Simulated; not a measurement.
# ZrTiGe4: a closer look at a trial structure

Aim: for this structure of ZrTiGe4, see whether it has a gap, which orbitals make up the states near it and how charge is shared, tighten the relaxation and compute its phonons.

Program: an electronic-structure code. Level of theory: DFT PBE, scalar-relativistic, plane waves, PAW. These are calculated values, not measurements.

1 further run of the same task is left out (set aside as unsound or not needed). Runs told in other sessions of the task aren't counted.

**1. The system as given**

Symmetry: F222, No. 22, orthorhombic system. The conventional cell has a = 5.182 Å, b = 8.857 Å, c = 9.053 Å, α = 90.00°, β = 90.00°, γ = 90.00°. Zr (site symmetry 222) is surrounded by 10 Ge at 2.72 to 2.98 Å. Around Ti (site symmetry 222) lie 10 Ge at 2.71 to 2.98 Å. Around Ge (site symmetry 2) lie 5 Ge at 2.70 to 3.01 Å and 2 Zr at 2.72 Å and 3 Ti at 2.97 to 2.98 Å. Ge (site symmetry 2) has 5 Ge at 2.70 to 2.99 Å and 2 Ti at 2.71 Å and 3 Zr at 2.96 to 2.98 Å in its first shell of neighbours.

As a file:

```
Zr Ti Ge
1.0
     0.00000    4.42826    4.52627
     2.59122    0.00000    4.52627
     2.59122    4.42826    0.00000
Zr Ti Ge
1 1 4
Direct
  0.75000 0.75000 0.75000
  0.00000 0.00000 0.00000
  0.33653 0.66347 0.33653
  0.66347 0.33653 0.66347
  0.41569 0.08431 0.41569
  0.08431 0.41569 0.08431
```

It is the end of an earlier relaxation with the same method, from a generated guess; it is a trial structure. At a tolerance of 0.05 Å it has space group F222 (No. 22); it has 17.31 Å³/atom, an uncorrected energy of -0.47 eV/atom over the elements.

**2. Static run: bands, density of states and charges**

Input file input.yaml:

```yaml
crystal:
  lattice:
    - [0.0, 4.428258, 4.526273]
    - [2.591221, 0.0, 4.526273]
    - [2.591221, 4.428258, 0.0]
  atoms:
    - { symbol: Zr, position: [0.75, 0.75, 0.75] }
    - { symbol: Ti, position: [0.0, 0.0, 0.0] }
    - { symbol: Ge, position: [0.336529, 0.663471, 0.336529] }
    - { symbol: Ge, position: [0.663471, 0.336529, 0.663471] }
    - { symbol: Ge, position: [0.41569, 0.08431, 0.41569] }
    - { symbol: Ge, position: [0.08431, 0.41569, 0.08431] }
basis:
  ecutwfc: 420
kpoints:
  mp_grid: { grid: [10, 10, 10] }
  band_path:
    path:
      - [[0.0, 0.0, 0.0], [0.5, 0.0, 0.5], [1.0, 0.5, 0.5], [0.5, 0.5, 0.0], [0.0, 0.0, 0.0], [0.0, 0.41753645, 0.41753645]]
      - [[1.0, 0.58246355, 0.58246355], [1.0, 0.5, 0.5]]
      - [[0.5, 0.0, 0.5], [0.5, 0.24633278, 0.74633278]]
      - [[0.5, 0.75366722, 0.25366722], [0.5, 0.5, 0.0]]
    npoints: 14
hamiltonian:
  xc: pbe
scf:
  occupations: { method: gaussian, width: 0.1 }
  n_extra_bands: 15
output:
  forces: true
  stress: true
  eigenvalues: true
  populations: true
  dos: { projected: true, de: 0.02, nscf_kmesh: { grid: [12, 12, 12] } }
  bader: true
  write_density: true
  write_potential: true
  elf: true
  volumetric_format: npy
```

The run is started by

```console
> dft run input.yaml --threads 4 --pin off --max-ram 8192MiB --backend cpu --events-out ev --progress --plain --runs-dir out
```

What it wrote:

```text
Warning: RAYON_NUM_THREADS=4 ignored (pool sized by the plan → 4); use --threads N
scf.n_extra_bands = 15 over 40 filled bands (N_el = 80.0): the run solves 55 bands
Engine: dft, aarch64-unknown-linux-gnu
Pseudopotentials: kind: paw
Pseudopotential: Zr, paw, valence charge 12, recommended cutoff 420 eV (normal), Zr.paw
Pseudopotential: Ti, paw, valence charge 12, recommended cutoff 420 eV (normal), Ti.paw
Pseudopotential: Ge, paw, valence charge 14, recommended cutoff 420 eV (normal), Ge.paw
Functional definition: PBE
  parameter kappa = 0.804
  parameter beta = 0.06672455060314922
  exchange = pbe_x(kappa = kappa, mu = beta*pi^2/3)
  correlation = pbe_c(beta = beta)
Crystal: 6 atoms, lattice volume = 103.874 Å³
Basis set: ecut = 420 eV, 2041 PW (Γ), exchange–correlation on 90×72×72 points (8 copies of the dense FFT grid, shifted against one another)
Bands: 55, of which v1, the nominal top of the filled ones, is band 40 counted from 1 (39 counted from 0)
Symmetry: 4 space group operations
Space group: F222 (ITA 22), of the structure as read, at distance tolerance 4.7e-5 Å
k-points: 171 of 1000 (time reversal used)
Non-local potential: Zr, projectors of the file, l = 0: 3, l = 1: 2, l = 2: 2, l = 3: 2
Non-local potential: Ti, projectors of the file, l = 0: 3, l = 1: 2, l = 2: 3, l = 3: 1
Non-local potential: Ge, projectors of the file, l = 0: 2, l = 1: 2, l = 2: 3, l = 3: 1
PAW form: soft (Blöchl's): semilocal exchange-correlation on the pseudo side does not see the compensation charge
PAW one-centre angular grid: Zr, 590 points (default); XC on 64 Gauss nodes
PAW one-centre angular grid: Ti, 590 points (default); XC on 64 Gauss nodes
PAW one-centre angular grid: Ge, 590 points (default); XC on 64 Gauss nodes
Initial density: superposition of atomic densities (neutral atoms: chi_scale 0, normalization atom), corrected by the library's trained network
Initial wavefunctions: pseudopotential atomic-orbital guess
Functional: x = pbe(κ = 0.804, μ = 0.2195149727645171), c = pbe(β = 0.06672455060314922)
SCF iter   1: F=—  HF=-23866.238427 eV  |F-HF|=—  |Δ(HF+E_count)|=         —  Δρ=4.66e-3  dr2=3.73e-2  ethr=1.77e-3  ⟨swp⟩=5.3  Hψ=37583  notcnv=0  defer=283
preconditioner: auto → Kerker (q_TF=auto, 2.612 Å⁻¹)  [metal: Δε(μ)=0.000 eV  Ē_g=21.458 eV  σ=0.100 eV  W_gap=0.00  n_scr=34 (ndim 8)  ℏωp=30.5 eV  f_vac=0.000  D(μ)=1.99/eV (n_scr^D=12)]
SCF iter   2: F=—  HF=-23866.237300 eV  |F-HF|=—  |Δ(HF+E_count)|=   1.13e-3  Δρ=2.65e-3  dr2=1.30e-2  ethr=4.66e-5  ⟨swp⟩=1.0  Hψ=10944  notcnv=0  defer=337
SCF iter   3: F=—  HF=-23866.236643 eV  |F-HF|=—  |Δ(HF+E_count)|=   6.57e-4  Δρ=3.23e-4  dr2=1.78e-4  ethr=1.63e-5  ⟨swp⟩=1.8  Hψ=8445  notcnv=0  defer=337
SCF iter   4: F=—  HF=-23866.236617 eV  |F-HF|=—  |Δ(HF+E_count)|=   2.59e-5  Δρ=1.16e-4  dr2=1.52e-5  ethr=2.22e-7  ⟨swp⟩=2.0  Hψ=13649  notcnv=0  defer=337
SCF iter   5: F=—  HF=-23866.236597 eV  |F-HF|=—  |Δ(HF+E_count)|=   2.00e-5  Δρ=4.95e-5  dr2=4.01e-6  ethr=1.90e-8  ⟨swp⟩=2.0  Hψ=13442  notcnv=0  defer=337
SCF iter   6: F=—  HF=-23866.236597 eV  |F-HF|=—  |Δ(HF+E_count)|=   5.51e-7  Δρ=9.58e-6  dr2=1.52e-7  ethr=5.01e-9  ⟨swp⟩=2.0  Hψ=9922  notcnv=0  defer=337
SCF iter   7: F=-23866.236597 eV  HF=-23866.236597 eV  |F-HF|=2.51e-9  |Δ(HF+E_count)|=   1.67e-8  Δρ=2.31e-6  dr2=6.75e-9  ethr=1.25e-10  ⟨swp⟩=11.0  Hψ=56538  notcnv=0
SCF 1 converged in 7 iterations: F = -23866.236597 eV  dr2 = 6.75e-9
NSCF: frozen V_eff on 116 k-points
NSCF: frozen V_eff on 280 k-points
SCF converged after 7 iterations
Free energy (F): -23866.236597 eV
Harris-Foulkes:  -23866.236597 eV  (|F-HF|=2.51e-9)
Internal energy: -23866.226770 eV  (E = F + TS)
E sigma→0 (E₀):  -23866.231683 eV
Entropy (-TS):   -0.009827 eV (-1.638 meV/atom)
Fermi energy:    13.453375 eV
--- Per-component energies (eV) ---
  E_band       = -564.833504
  E_kinetic    = 1054.640778
  E_local      = -9625.201887  (includes V_loc(G=0)·N_el)
  E_nonlocal   = 1758.897196
  E_hartree    = 4160.181706
  E_xc         = -565.260598
  E_vxc        = -576.627700  (∫ρ·V_xc dr)
  E_paw        = -12077.989477  (= ΣΔE_a)
  E_vpaw       = -1496.904086  (= ΣTr[D̂ρ^β])
  E_aug_tail   = 0.001532  (compensation charges beyond the density's cutoff)
  E_ewald      = -8571.496019
  E_smearing   = -0.009827  (= −TS)
  E_closure    = -0.000000  (closes the sum)
  Σ components = -23866.236597   (vs F -23866.236597, Δ=0.00e0)
--- Forces (eV/Å), atoms counted from 1 ---
  atom   1  Zr     0.00000000     0.00000000     0.00000000
  atom   2  Ti     0.00000000     0.00000000     0.00000000
  atom   3  Ge     0.00000000     0.00003638    -0.00000000
  atom   4  Ge     0.00000000    -0.00003638    -0.00000000
  atom   5  Ge     0.00000000    -0.00001684     0.00000000
  atom   6  Ge     0.00000000     0.00001684     0.00000000
  max |Σ_I F_I| component: 1.91e-16 eV/Å
--- Stress (GPa, compression-positive) ---
        0.010536      -0.000000      -0.000000
       -0.000000       0.005181       0.000000
       -0.000000       0.000000      -0.003582
  P = ⅓ Tr σ = 0.0040 GPa (0.040 kbar)
--- Band table (eV; the first three rows and the last of 171) ---
  k-point 0: bands = ["-43.4023", "-34.9595", "-19.6850", "-19.6826", "-19.6619", "-13.1165", "-13.1035", "-13.0961", "-10.8975", "-10.8773", "-10.8389", "-10.8383", "-10.8116", "-10.8054", "-10.8015", "-10.8005", "-10.7920", "-10.7841", "-10.7636", "-10.7486", "-10.7483", "-10.7476", "-10.7404", "-10.7373", "-10.7312", "-10.7241", "-10.7190", "-10.6894", "1.2212", "6.0302", "6.3389", "8.2782", "8.7422", "9.0562", "9.9955", "11.3767", "11.5262", "11.5497", "12.0413", "12.3773", "12.5907", "15.2945", "15.5343", "15.9086", "16.2629", "17.0576", "17.2598", "17.3394", "17.6276", "18.1391", "18.2289", "18.4998", "18.5338", "19.8870", "20.0307"]
  k-point 1: bands = ["-43.4023", "-34.9594", "-19.6850", "-19.6828", "-19.6620", "-13.1187", "-13.1046", "-13.0949", "-10.8975", "-10.8788", "-10.8377", "-10.8347", "-10.8165", "-10.8079", "-10.8008", "-10.7976", "-10.7929", "-10.7828", "-10.7645", "-10.7503", "-10.7472", "-10.7454", "-10.7411", "-10.7381", "-10.7314", "-10.7215", "-10.7193", "-10.6907", "1.3150", "5.9350", "6.2145", "7.7502", "9.0349", "9.4395", "10.0900", "11.1171", "11.3824", "11.7511", "12.2520", "12.3906", "12.5862", "15.2058", "15.5369", "15.9381", "16.2323", "16.7383", "16.9686", "17.4888", "17.7858", "18.1763", "18.3794", "18.6728", "18.8142", "20.1190", "20.2754"]
  k-point 2: bands = ["-43.4023", "-34.9594", "-19.6850", "-19.6831", "-19.6624", "-13.1243", "-13.1064", "-13.0929", "-10.8968", "-10.8811", "-10.8404", "-10.8295", "-10.8189", "-10.8124", "-10.8011", "-10.7955", "-10.7904", "-10.7800", "-10.7651", "-10.7529", "-10.7466", "-10.7450", "-10.7426", "-10.7362", "-10.7308", "-10.7198", "-10.7170", "-10.6940", "1.5901", "5.6734", "5.8471", "7.2689", "9.1832", "9.7991", "10.4006", "10.8761", "11.5390", "11.8949", "12.3721", "12.5001", "12.8738", "14.9482", "15.4653", "15.7839", "16.2220", "16.3421", "16.7472", "17.4099", "18.0243", "18.4610", "18.6241", "19.2032", "19.4689", "20.2095", "20.7340"]
  k-point 170: bands = ["-43.4022", "-34.9591", "-19.6843", "-19.6838", "-19.6646", "-13.1521", "-13.1167", "-13.0869", "-10.8882", "-10.8875", "-10.8499", "-10.8455", "-10.8010", "-10.8001", "-10.7800", "-10.7759", "-10.7752", "-10.7749", "-10.7686", "-10.7619", "-10.7409", "-10.7408", "-10.7398", "-10.7316", "-10.7304", "-10.7285", "-10.7223", "-10.7189", "2.8976", "3.0612", "7.1504", "7.2406", "8.9865", "9.0562", "10.6543", "10.8129", "11.9288", "12.1148", "12.6083", "12.8159", "14.3155", "14.4053", "16.0677", "16.1365", "16.3471", "16.3723", "16.4893", "16.5742", "17.1689", "17.5665", "18.3705", "18.3787", "19.5161", "19.7356", "20.0657"]
--- Löwdin populations: 6 sites ---
  site symbol       q [e]
     0     Zr     11.7623
     1     Ti     11.3975
     2     Ge     14.1445
     3     Ge     14.1445
     4     Ge     14.1621
     5     Ge     14.1621
  spilling = 0.002837 (of n_electrons = 80.000000)
--- Bader charges: 6 sites ---
  site symbol  charge [e]  shift [e]
     0     Zr      1.2464     0.0002
     1     Ti      1.1657     0.0036
     2     Ge     -0.5967     0.0003
     3     Ge     -0.5965     0.0003
     4     Ge     -0.6094     0.0014
     5     Ge     -0.6095     0.0014
  estimated error of the sums over rays = 8.8e-4 e
```

Run time: 96 s. Hardware: 4 threads of Arm Neoverse V2, shared host; peak memory 1.3 GiB.

Per atom:

```tsv
atom	Löwdin electrons	Bader charge (e)	Bader volume (Å³)
Zr1	11.76	+1.25	14.8
Ti2	11.40	+1.17	11.9
Ge3	14.14	-0.60	19.3
Ge4	14.14	-0.60	19.3
Ge5	14.16	-0.61	19.3
Ge6	14.16	-0.61	19.3
```

The Löwdin counts miss 0.23 of the 80 electrons, which the atomic orbitals do not span, so they are no charges.

bands.tsv at the labelled points (eV, zero at the Fermi level; the bands nearest the Fermi level):

```tsv
point	band 37	band 38	band 39	band 40	band 41	band 42	band 43	band 44
Γ	-1.93	-1.90	-1.41	-1.08	-0.86	1.84	2.08	2.46
Y	-2.27	-1.73	-0.94	-0.84	1.04	1.38	2.02	2.56
T	-1.40	-1.05	-0.67	-0.46	0.99	1.10	1.58	1.94
Z	-1.52	-1.34	-0.84	-0.64	0.86	0.95	2.61	2.68
Γ	-1.93	-1.90	-1.41	-1.08	-0.86	1.84	2.08	2.46
Σ0	-1.25	-0.50	-0.11	0.08	0.90	1.09	1.35	2.25
U0	-1.25	-0.50	-0.11	0.08	0.90	1.09	1.35	2.25
T	-1.40	-1.05	-0.67	-0.46	0.99	1.10	1.58	1.94
Y	-2.27	-1.73	-0.94	-0.84	1.04	1.38	2.02	2.56
C0	-1.85	-1.53	-1.46	-1.39	0.93	0.99	1.71	2.10
A0	-1.85	-1.53	-1.46	-1.39	0.93	0.99	1.71	2.10
Z	-1.52	-1.34	-0.84	-0.64	0.86	0.95	2.61	2.68
```

Counts of states by energy window (eV from the Fermi level), total and by projection:

| from | to | total | Zr 4d | Ti 3d | Ge 4s | Ge 4p |
| --- | --- | --- | --- | --- | --- | --- |
| -8 | -7 | 1.43 | 0.12 | 0.06 | 0.89 | 0.30 |
| -7 | -6 | 1.42 | 0.11 | 0.06 | 0.93 | 0.26 |
| -6 | -5 | 0.17 | 0.02 | 0.01 | 0.10 | 0.04 |
| -5 | -4 | 1.93 | 0.18 | 0.10 | 0.12 | 1.37 |
| -4 | -3 | 2.44 | 0.26 | 0.15 | 0.24 | 1.61 |
| -3 | -2 | 3.06 | 0.47 | 0.29 | 0.25 | 1.89 |
| -2 | -1 | 4.79 | 1.03 | 0.95 | 0.17 | 2.48 |
| -1 | 0 | 3.76 | 0.94 | 1.31 | 0.10 | 1.30 |
| 0 | 1 | 2.35 | 0.50 | 0.99 | 0.15 | 0.63 |
| 1 | 2 | 4.05 | 0.73 | 1.92 | 0.37 | 0.90 |
| 2 | 3 | 5.40 | 1.30 | 2.28 | 0.47 | 1.15 |
| 3 | 4 | 4.13 | 1.14 | 0.87 | 0.41 | 1.32 |
| 4 | 5 | 3.86 | 0.94 | 0.36 | 0.29 | 1.56 |
| 5 | 6 | 4.09 | 0.78 | 0.25 | 0.16 | 2.03 |

A further 61 or so states lie below the table's range.

The maps below are laid out on this run's own conventional cell (a, b, c = 5.182, 8.857, 9.053 Å).

Density in a lattice plane of the grid's cell (edges 8.86 and 9.05 Å, at 0.000 of the third edge), which holds Ti and Ge.

Values in e/Å³, 12 rows by 12 columns:
```
 1.54  0.30  0.16  0.36  1.02  0.36  0.14  0.35  1.03  0.36  0.16  0.30
 0.20  0.20  0.17  0.18  0.24  0.18  0.12  0.18  0.24  0.18  0.17  0.20
 0.20  0.23  0.22  0.20  0.22  0.23  0.20  0.23  0.22  0.20  0.22  0.23
 0.12  0.18  0.24  0.18  0.17  0.20  0.20  0.20  0.17  0.18  0.24  0.18
 0.14  0.35  1.02  0.36  0.16  0.30  1.54  0.30  0.16  0.36  1.03  0.35
 0.21  1.15 49.79  0.99  0.19  1.69 10.19  1.68  0.19  0.99 49.80  1.13
 0.14  0.35  1.03  0.36  0.16  0.30  1.54  0.30  0.16  0.36  1.02  0.36
 0.12  0.18  0.24  0.18  0.17  0.20  0.20  0.20  0.17  0.18  0.24  0.18
 0.20  0.23  0.22  0.20  0.22  0.23  0.20  0.23  0.22  0.20  0.22  0.23
 0.20  0.20  0.17  0.18  0.24  0.18  0.12  0.18  0.24  0.18  0.17  0.20
 1.54  0.30  0.16  0.36  1.03  0.35  0.14  0.35  1.02  0.36  0.16  0.30
10.19  1.68  0.19  0.99 49.80  1.13  0.21  1.15 49.79  0.99  0.19  1.69
```
Columns run along the first of these edges and rows up along the second, over one cell in 12 and 12 even steps from the bottom left corner. Atoms in the plane (fractional): Ti at (0.00, 0.00), Ti at (0.50, 0.50), Ge at (0.34, 0.00), Ge at (0.84, 0.50), Ge at (0.16, 0.50), Ge at (0.66, 0.00).

ELF in the same plane.

Ten even steps from '0' (0.00) to '9' (0.63):
```
895168631355455313686159
322357877764246777875322
346754468752125786445764
678852235653235653225887
567752125776567752125776
235653225887678852235653
125786445764346754468752
246777875322322357877764
455313686159895168631355
554011586176067168511045
455313686159895168631355
246777875322322357877764
125786445764346754468752
235653225887678852235653
567752125776567752125776
678852235653235653225887
346754468752125786445764
322357877764246777875322
895168631355455313686159
067168511045554011586176
```
Columns run along the first of these edges and rows up along the second, over one cell in 24 and 20 even steps from the bottom left corner. Atoms in the plane (fractional): Ti at (0.00, 0.00), Ti at (0.50, 0.50), Ge at (0.34, 0.00), Ge at (0.84, 0.50), Ge at (0.16, 0.50), Ge at (0.66, 0.00).

Both are smooth fields of the valence electrons: close to the nuclei they are not physical.

Outside the cores ELF peaks at 0.61 beside Ge, off the lines to its neighbours, 1.3 Å from Ge; 0.58 on the Ge–Ti line, 1.3 Å from Ge; 0.56 on the Ge–Ge line, 1.4 Å from Ge.

**3. Changed: ecutrho_ratio 12, occupations.method cold, occupations.width 0.3**

Input file input.yaml:

```yaml
crystal:
  lattice:
    - [0.0, 4.428258, 4.526273]
    - [2.591221, 0.0, 4.526273]
    - [2.591221, 4.428258, 0.0]
  atoms:
    - { symbol: Zr, position: [0.75, 0.75, 0.75] }
    - { symbol: Ti, position: [0.0, 0.0, 0.0] }
    - { symbol: Ge, position: [0.336529, 0.663471, 0.336529] }
    - { symbol: Ge, position: [0.663471, 0.336529, 0.663471] }
    - { symbol: Ge, position: [0.41569, 0.08431, 0.41569] }
    - { symbol: Ge, position: [0.08431, 0.41569, 0.08431] }
basis:
  ecutwfc: 420
  ecutrho_ratio: 12
kpoints:
  mp_grid: { grid: [10, 10, 10] }
hamiltonian:
  xc: pbe
scf:
  occupations: { method: cold, width: 0.3 }
output:
  forces: true
  eigenvalues: true
  stress: true
```

The run is started by

```console
> dft run input.yaml --threads 4 --pin off --max-ram 8192MiB --backend cpu --events-out ev --progress --plain --runs-dir out
```

What it wrote, cut to the lines that bear on the results:

```text
Warning: RAYON_NUM_THREADS=4 ignored (pool sized by the plan → 4); use --threads N
[...]
[... 5 set-up lines as earlier in the session ...]
[...]
Crystal: 6 atoms, lattice volume = 103.874 Å³
Basis set: ecut = 420 eV, 2041 PW (Γ), exchange–correlation on 150×128×120 points (8 copies of the dense FFT grid, shifted against one another)
Bands: 48, of which v1, the nominal top of the filled ones, is band 40 counted from 1 (39 counted from 0)
[... 2 set-up lines as earlier in the session ...]
k-points: 171 of 1000 (time reversal used)
[...]
SCF converged after 7 iterations
Stability not checked: this state was not tested for a lower state beside it, because cold or Methfessel-Paxton smearing, or corrected tetrahedra, fill the levels in a way that the test cannot read (fill_not_monotonic; see scf.lower_state_search)
Free energy (F): -23866.221657 eV
[...]
E sigma→0 (E₀):  -23866.229455 eV
Entropy (-TS):   0.023394 eV (3.899 meV/atom)
Fermi energy:    13.454668 eV
[...]
--- Forces (eV/Å), atoms counted from 1 ---
  atom   1  Zr     0.00000000     0.00000000     0.00000000
  atom   2  Ti     0.00000000     0.00000000     0.00000000
  atom   3  Ge    -0.00000000    -0.00171555    -0.00000000
  atom   4  Ge     0.00000000     0.00171555    -0.00000000
  atom   5  Ge    -0.00000000     0.00504709     0.00000000
  atom   6  Ge     0.00000000    -0.00504709     0.00000000
[...]
--- Stress (GPa, compression-positive) ---
        0.022199      -0.000000      -0.000000
       -0.000000       0.013436       0.000000
       -0.000000       0.000000      -0.044999
  P = ⅓ Tr σ = -0.0031 GPa (-0.031 kbar)
--- Band table (eV; the first three rows and the last of 171) ---
[...]
```

Wall time 20 s (4 threads of Arm Neoverse V2, shared host); peak memory 1 GiB.

```tsv
run	ending	energy change	pressure (GPa)	gap (eV)	force (eV/Å)	cycles	time
step 2	converged	0	0.0	0.00	0.00	7	96 s
variant	converged	+0.4 meV/atom (σ→0)	0.0	0.00	0.01	7	20 s
```

Changing the numerical grids and smearing hardly moves the energy: +0.4 meV/atom.

**4. Tight relaxation for the response runs, on the response runs' mesh and smearing**

Input file input.yaml:

```yaml
crystal:
  lattice:
    - [0.0, 4.428258, 4.526273]
    - [2.591221, 0.0, 4.526273]
    - [2.591221, 4.428258, 0.0]
  atoms:
    - { symbol: Zr, position: [0.75, 0.75, 0.75] }
    - { symbol: Ti, position: [0.0, 0.0, 0.0] }
    - { symbol: Ge, position: [0.336529, 0.663471, 0.336529] }
    - { symbol: Ge, position: [0.663471, 0.336529, 0.663471] }
    - { symbol: Ge, position: [0.41569, 0.08431, 0.41569] }
    - { symbol: Ge, position: [0.08431, 0.41569, 0.08431] }
basis:
  ecutwfc: 420
kpoints:
  mp_grid: { grid: [10, 10, 10] }
hamiltonian:
  xc: pbe
scf:
  occupations: { method: fermi_dirac, width: 0.15 }
output:
  forces: true
  stress: true
  eigenvalues: true
relax:
  adjacent_minimum: "off"
  f_tol: 0.001
  max_steps: 60
  cell: { stress_tol: 0.01 }
```

The run is started by

```console
> dft run input.yaml --threads 4 --pin off --max-ram 8192MiB --backend cpu --events-out ev --progress --plain --runs-dir out
```

What it wrote, cut to the lines that bear on the results:

```text
Warning: RAYON_NUM_THREADS=4 ignored (pool sized by the plan → 4); use --threads N
band count auto-derived: 49 (N_el = 80.0; filled up to band 40; 48 by the electrons, moments and atoms)
[...]
[... 5 set-up lines as earlier in the session ...]
[...]
Crystal: 6 atoms, lattice volume = 103.874 Å³
Basis set: ecut = 420 eV, 2041 PW (Γ), exchange–correlation on 90×72×72 points (8 copies of the dense FFT grid, shifted against one another)
Bands: 49, of which v1, the nominal top of the filled ones, is band 40 counted from 1 (39 counted from 0)
[... 1 set-up line as earlier in the session ...]
[...]
--- Band table (eV; the first three rows and the last of 171) ---
[...]
--- Relaxed structure (3 steps of the walk, 2 accepted, 1 SCFs on fresh bases) ---
  F+E_penalty+E_count = -23866.31383990 eV   max|allowed force component| = 6.908e-4 eV/Å   (the final SCF, on the basis selected at the relaxed cell)
  cell:  # Å, volume = 104.0843 Å³
    - [-1.0878469094688659e-34, 4.431924082008622, 4.528834810065204]
    - [2.592843086502537, 3.5022191153826776e-19, 4.528834810065204]
    - [2.592843086502537, 4.431924082008622, 3.426379676048313e-19]
  atoms:
    - { symbol: Zr, position: [0.7500000000000001, 0.7500000000000001, 0.7499999999999999] }
    - { symbol: Ti, position: [-2.7408903958415624e-34, -1.9484760937112483e-34, 1.8710540202793271e-34] }
    - { symbol: Ge, position: [0.33658875059896365, 0.6634112494010366, 0.3365887505989634] }
    - { symbol: Ge, position: [0.6634112494010368, 0.3365887505989634, 0.6634112494010366] }
    - { symbol: Ge, position: [0.4156405421117765, 0.08435945788822363, 0.4156405421117763] }
    - { symbol: Ge, position: [0.08435945788822363, 0.4156405421117765, 0.08435945788822352] }
```

Wall time 2 min (4 threads of Arm Neoverse V2, shared host); peak memory 0.94 GiB.

Relaxation path:

```
step  E - E(step 1) (eV/cell)  largest force component (eV/Å)  pressure (GPa)  volume (Å³)
   1                   0.0000                          0.0040            0.22       103.87
   2                   0.0002                          0.0051           -0.25       104.34
   3                  -0.0001                          0.0007            0.00       104.08
   4                  -0.0001                          0.0007            0.00       104.08
```

Step 1 is the start. Step 4 repeats the geometry before it on a plane-wave basis chosen anew for that cell, so its energy need not be comparable with the rows above. Step 2 was tried and not accepted.

Lengths and angles in the start's conventional setting:

|  | before | after | change |
| --- | --- | --- | --- |
| a (Å) | 5.182 | 5.186 | +0.1 % |
| b (Å) | 8.857 | 8.864 | +0.1 % |
| c (Å) | 9.053 | 9.058 | +0.1 % |
| volume (Å³/atom) | 17.31 | 17.35 | +0.2 % |
| shortest distance (Å) | 2.700 | 2.702 | +0.1 % |
| space group (0.01 Å) | F222 | F222 | same |

Forces and stress were held to the start's 4 operations: a distortion of lower symmetry was not tested.

(Continued in part 2 of 2.)
